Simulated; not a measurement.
# TlBi: the cost of one run

Method: DFT PBEsol, scalar-relativistic, plane waves, PAW.

1 further run of the same task is left out (set aside as unsound or not needed).

### Step 1. Starting point

Symmetry: Pm-3m, No. 221, cubic system. The conventional cell has a = 3.992 Å, b = 3.992 Å, c = 3.992 Å, α = 90.00°, β = 90.00°, γ = 90.00°. Tl (site symmetry m-3m) is surrounded by 8 Bi at 3.46 Å. Bi (site symmetry m-3m) has 8 Tl at 3.46 Å as nearest neighbours.

As a file:

```cif
data_structure
_symmetry_space_group_name_H-M 'P 1'
_symmetry_Int_Tables_number 1
_cell_length_a 3.9917
_cell_length_b 3.9917
_cell_length_c 3.9917
_cell_angle_alpha 90.000
_cell_angle_beta 90.000
_cell_angle_gamma 90.000
_cell_volume 63.60
loop_
_atom_site_label
_atom_site_type_symbol
_atom_site_fract_x
_atom_site_fract_y
_atom_site_fract_z
_atom_site_occupancy
Tl1 Tl 0.00000 0.00000 0.00000 1
Bi1 Bi 0.50000 0.50000 0.50000 1
```

The structure comes from the Materials Project (structure only).

### Step 2. A first look at the start

input.yaml reads:

```yaml
crystal:
  lattice:
    - [3.991709, 0.0, 0.0]
    - [0.0, 3.991709, 0.0]
    - [0.0, 0.0, 3.991709]
  atoms:
    - { symbol: Tl, position: [0.0, 0.0, 0.0] }
    - { symbol: Bi, position: [0.5, 0.5, 0.5] }
basis:
  ecutwfc: 420
kpoints:
  mp_grid: { grid: [4, 4, 4] }
hamiltonian:
  xc: pbesol
scf:
  occupations: { method: gaussian, width: 0.1 }
output:
  forces: true
  stress: true
  eigenvalues: true
```

Q: Estimate wall time and peak memory on 1 thread of an Arm CPU, shared host.

About 2.4 s, with a peak of 0.29 GiB.
